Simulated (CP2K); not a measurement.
# MNDO run of C2H4FNSi (SMILES [H]/N=C1\[SiH2]C1F)

Aim: the energy change on altering one bond length of C2H4FNSi at MNDO, from 2 runs. 

Program for the calculation: CP2K 2026.2.

3 further runs of the same task are left out: 3 set aside as unsound or not needed.

## (1) Starting point

The species is C2H4FNSi (9 atoms), meant as a singlet with charge 0. As SMILES, `[H]/N=C1\[SiH2]C1F`. Geometry: relaxed at GFN2-xTB.

Bond lengths: N1–C2 1.247 Å, C2–Si3 1.894 Å, C2–C4 1.488 Å, Si3–C4 1.927 Å, C4–F5 1.375 Å, N1–H6 1.019 Å, Si3–H7 1.448 Å, Si3–H8 1.449 Å, C4–H9 1.088 Å. Some angles: N1–C2–Si3 153.6°, N1–C2–C4 134.8°, Si3–C2–C4 68.2°, C2–Si3–C4 45.8°, C2–C4–Si3 65.9°, C2–C4–F5 118.4°, Si3–C4–F5 126.5°, C2–N1–H6 116.8°, C2–Si3–H7 115.6°, C2–Si3–H8 121.7°.

## (2) Energy and forces at MNDO

File gas.inp:

```
&GLOBAL
   PROJECT_NAME gas
   RUN_TYPE ENERGY_FORCE
   PRINT_LEVEL MEDIUM
&END

&FORCE_EVAL
   METHOD QS
   &DFT
      &QS
         METHOD MNDO
         EPS_DEFAULT 1.0E-10
         &SE
            &COULOMB
               CUTOFF [angstrom] 50
               RC_RANGE [angstrom] 0
            &END
            &EXCHANGE
               CUTOFF [angstrom] 50
               RC_RANGE [angstrom] 0
            &END
         &END
      &END
      &POISSON
         PERIODIC NONE
         POISSON_SOLVER ANALYTIC
      &END
      &SCF
         SCF_GUESS ATOMIC
         EPS_SCF 1.0E-07
         MAX_SCF 40
         &OT
            MINIMIZER DIIS
            PRECONDITIONER FULL_ALL
         &END
         &OUTER_SCF
            EPS_SCF 1.0E-07
            MAX_SCF 8
         &END
      &END
      &PRINT
         &MOMENTS
            PERIODIC F
            REFERENCE COM
            MAX_MOMENT 1
         &END
         &MO_CUBES
            NLUMO 1
            NHOMO -1
            WRITE_CUBE F
         &END
         &HIRSHFELD OFF
         &END
      &END
   &END
   &SUBSYS
      &CELL
         ABC 15.8 15.8 15.9
         PERIODIC NONE
      &END
      &COORD
         UNIT bohr
         N     -0.7456103     2.6692193    -2.5064571
         C     -0.3996393     0.8211805    -1.0862524
         Si     1.5739907    -1.8037625     0.3362957
         C     -1.3308018     0.0800677     1.4620244
         F     -1.3722813     1.8825641     3.3329856
         H      0.3361445     2.7577907    -4.0972286
         H      4.0459603    -1.0628576     1.2450650
         H      1.0293527    -4.4413099    -0.1551654
         H     -3.1371343    -0.9028922     1.4687329
      &END
      &TOPOLOGY
         &CENTER_COORDINATES
         &END
      &END
   &END
   &PRINT
      &FORCES ON
      &END
   &END
&END
```

On the command line:

```bash
$ OMP_NUM_THREADS=1 cp2k.psmp gas.inp > gas.out
```

What it wrote:

```text
CP2K| version string:                                       CP2K version 2026.2
[...]
 GLOBAL| Method name                                                        CP2K
[...]
 GLOBAL| Run type                                                   ENERGY_FORCE
[...]
                             - Atoms:                                          9
[...]
                             - Spherical basis functions:                     24
[...]
 Number of electrons:                                                         28
[...]
     1 OT DIIS     0.15E+00    0.0     0.36405024       -34.8476840670 -3.48E+01
[...]
     9 OT DIIS     0.15E+00    0.0     0.00000004       -39.8641982487 -2.24E-12
  *** SCF run converged in     9 steps ***
  Core-core repulsion energy [eV]:                           1920.56277139347867
  Core Hamiltonian energy [eV]:                             -1747.47928678462131
  Two-electron integral energy [eV]:                        -2515.68697057353302
  Electronic energy [eV]:                                   -3005.32277207138804
  Total energy [eV]:                                        -1084.76000067790937
  Atomic reference energy [eV]:                              1084.99365403407091
  Heat of formation [kcal/mol]:                                 5.38817482275375
[...]
 SE_DIPOLE| Moment [Debye]         -2.89671596       4.10418190       1.44077252
 SE_DIPOLE| Derivative [a.u.]       0.00000000       0.00000000       0.00000000
 *** WARNING in qs_scf_post_se.F:140 :: Printing of MO cube files not ***
 *** implemented for Semi-Empirical method.                           ***
 ENERGY| Total FORCE_EVAL ( QS ) energy [hartree]            -39.864198248651448
 FORCES| Atomic forces [hartree/bohr]
 FORCES|   Atom     x               y               z               |f|
 FORCES|      1 -1.47804892E-02  3.80557283E-02 -3.04663379E-02   5.09401517E-02
 FORCES|      2  5.41608881E-02 -5.69233713E-02  1.54723393E-02   8.00816165E-02
 FORCES|      3 -3.27807504E-02  2.82229960E-02  1.73389457E-03   4.32911248E-02
 FORCES|      4  2.06292084E-02  1.92478548E-02  4.31717410E-02   5.15736694E-02
 FORCES|      5  5.02803559E-03 -2.88191007E-02 -2.92892985E-02   4.13966751E-02
 FORCES|      6 -2.39716124E-03 -6.75352975E-03  9.30661753E-03   1.17460494E-02
 FORCES|      7 -2.57708527E-02 -1.13855135E-02 -1.09700195E-02   3.02342206E-02
 FORCES|      8  9.46017146E-03  2.86704258E-02  3.11928757E-03   3.03515751E-02
 FORCES|      9 -1.35490501E-02 -1.03154897E-02 -2.07822419E-03   1.71553228E-02
 FORCES| Sum    -4.16333634E-16  1.11022302E-16 -1.06858966E-15
 FORCES| Total atomic force                                       1.15219074E-15
[...]
```

Wall time 1.8 s (1 thread of Intel Xeon Platinum 8488C (Sapphire Rapids), shared host); peak memory 0.19 GiB.

## (3) The distorted shape at the same level

File qs.inp:

```
&FORCE_EVAL
    METHOD QUICKSTEP
    &DFT
        CHARGE 0
        MULTIPLICITY 1
        &QS
            METHOD MNDO
            EPS_DEFAULT 1.0E-10
            &SE
                &COULOMB
                    CUTOFF [angstrom] 50
                    RC_RANGE [angstrom] 0
                &END
                &EXCHANGE
                    CUTOFF [angstrom] 50
                    RC_RANGE [angstrom] 0
                &END
            &END
        &END
        &POISSON
            PERIODIC NONE
            POISSON_SOLVER ANALYTIC
        &END
        &SCF
            SCF_GUESS ATOMIC
            EPS_SCF 1.0E-07
            MAX_SCF 40
            &OT ON
                MINIMIZER DIIS
                PRECONDITIONER FULL_ALL
            &END
            &OUTER_SCF
                EPS_SCF 1.0E-07
                MAX_SCF 8
            &END
        &END
        &PRINT
            &MOMENTS
                PERIODIC F
                REFERENCE COM
                MAX_MOMENT 1
            &END
            &MO_CUBES
                NLUMO 1
                NHOMO -1
                WRITE_CUBE F
            &END
            &HIRSHFELD OFF
            &END
        &END
    &END
    &SUBSYS
        &CELL
            ABC [angstrom] 15.8 15.9 16.5
            PERIODIC NONE
        &END
        &COORD
            UNIT bohr
            N     -0.7207245     1.5877800    -3.6289715
            C     -0.3747535    -0.2602588    -2.2087667
            Si     1.5988765    -2.8852017    -0.7862187
            C     -1.3059160    -1.0013715     0.3395101
            F     -1.3722813     1.8825641     3.3329856
            H      0.3610303     1.6763515    -5.2197429
            H      4.0708461    -2.1442968     0.1225506
            H      1.0542385    -5.5227492    -1.2776797
            H     -3.1122485    -1.9843315     0.3462186
        &END
        &TOPOLOGY
            &CENTER_COORDINATES
            &END
        &END
    &END
    &PRINT
        &FORCES ON
        &END
    &END
&END

&GLOBAL
    PROJECT qs
    RUN_TYPE ENERGY_FORCE
    PRINT_LEVEL MEDIUM
&END
```

On the command line:

```bash
$ OMP_NUM_THREADS=1 cp2k.psmp qs.inp > qs.out
```

What it wrote:

```text
CP2K| version string:                                       CP2K version 2026.2
[...]
 GLOBAL| Method name                                                        CP2K
[...]
 GLOBAL| Run type                                                   ENERGY_FORCE
[...]
                             - Atoms:                                          9
[...]
                             - Spherical basis functions:                     24
[...]
 Number of electrons:                                                         28
[...]
     1 OT DIIS     0.15E+00    0.0     0.39125651       -35.1363572310 -3.51E+01
[...]
    12 OT DIIS     0.15E+00    0.0     0.00000004       -39.6550917743 -1.13E-12
  *** SCF run converged in    12 steps ***
  Core-core repulsion energy [eV]:                           1745.62010204866192
  Core Hamiltonian energy [eV]:                             -1753.78544002740455
  Two-electron integral energy [eV]:                        -2141.80917231803869
  Electronic energy [eV]:                                   -2824.69002618642344
  Total energy [eV]:                                        -1079.06992413776197
  Atomic reference energy [eV]:                              1084.99365403407091
  Heat of formation [kcal/mol]:                               136.60446744022980
[...]
 SE_DIPOLE| Moment [Debye]         -3.56061550       6.70158926       4.68451155
 SE_DIPOLE| Derivative [a.u.]       0.00000000       0.00000000       0.00000000
 *** WARNING in qs_scf_post_se.F:140 :: Printing of MO cube files not ***
 *** implemented for Semi-Empirical method.                           ***
 ENERGY| Total FORCE_EVAL ( QS ) energy [hartree]            -39.655091774311771
 FORCES| Atomic forces [hartree/bohr]
 FORCES|   Atom     x               y               z               |f|
 FORCES|      1 -9.46100362E-03  4.02326407E-02 -2.92633090E-02   5.06410625E-02
 FORCES|      2  3.52434773E-02 -5.03374142E-02  4.77963428E-02   7.78488815E-02
 FORCES|      3 -2.48583465E-02  3.35000923E-02  1.78861657E-02   4.53884181E-02
 FORCES|      4  2.66732037E-02  8.28815957E-03  8.63057822E-03   2.92342311E-02
 FORCES|      5  1.95440160E-03 -6.08487977E-02 -6.33442050E-02   8.78571805E-02
 FORCES|      6 -4.79456982E-03 -7.03390592E-03  7.77285261E-03   1.15274008E-02
 FORCES|      7 -2.62315299E-02 -1.17854132E-02 -1.29358616E-02   3.15329295E-02
 FORCES|      8  8.36752722E-03  2.97425515E-02  3.78358105E-03   3.11279676E-02
 FORCES|      9 -6.89316003E-03  1.82420869E-02  1.96738551E-02   2.77010824E-02
 FORCES| Sum    -2.91433544E-16 -1.16573418E-15 -1.31838984E-16
 FORCES| Total atomic force                                       1.20882224E-15
[...]
```

It took 1.7 s on 1 thread of Intel Xeon Platinum 8488C (Sapphire Rapids), shared host; peak memory 0.19 GiB.

## (4) Outcome

Level: MNDO.

| quantity | value |
| --- | --- |
| first shape: total energy | -39.86420 Eh |
| first shape: dipole moment | 5.23 D |
| first shape: heat of formation at this unrelaxed shape | 5.4 kcal/mol |
| first shape: largest force on an atom | 4.118 eV/Å |
| distorted shape: total energy | -39.65509 Eh |
| distorted shape: dipole moment | 8.92 D |
| distorted shape: heat of formation at this unrelaxed shape | 136.6 kcal/mol |
| distorted shape: largest force on an atom | 4.518 eV/Å |
| energy change with the C4–F5 bond stretched from 1.375 to 2.200 Å | 5.690 eV |

In words: One bond (distorted shape) is far stretched, which a spin-restricted single reference describes badly. With the C4–F5 bond stretched from 1.375 to 2.200 Å the energy rises by 5.69 eV (131 kcal/mol). The first shape isn't relaxed at this level, so the change isn't measured from a minimum. A restricted reference can't describe the breaking bond well at this length. The largest force (first shape) is 4.12 eV/Å: the shape isn't a stationary point for this species at this level.
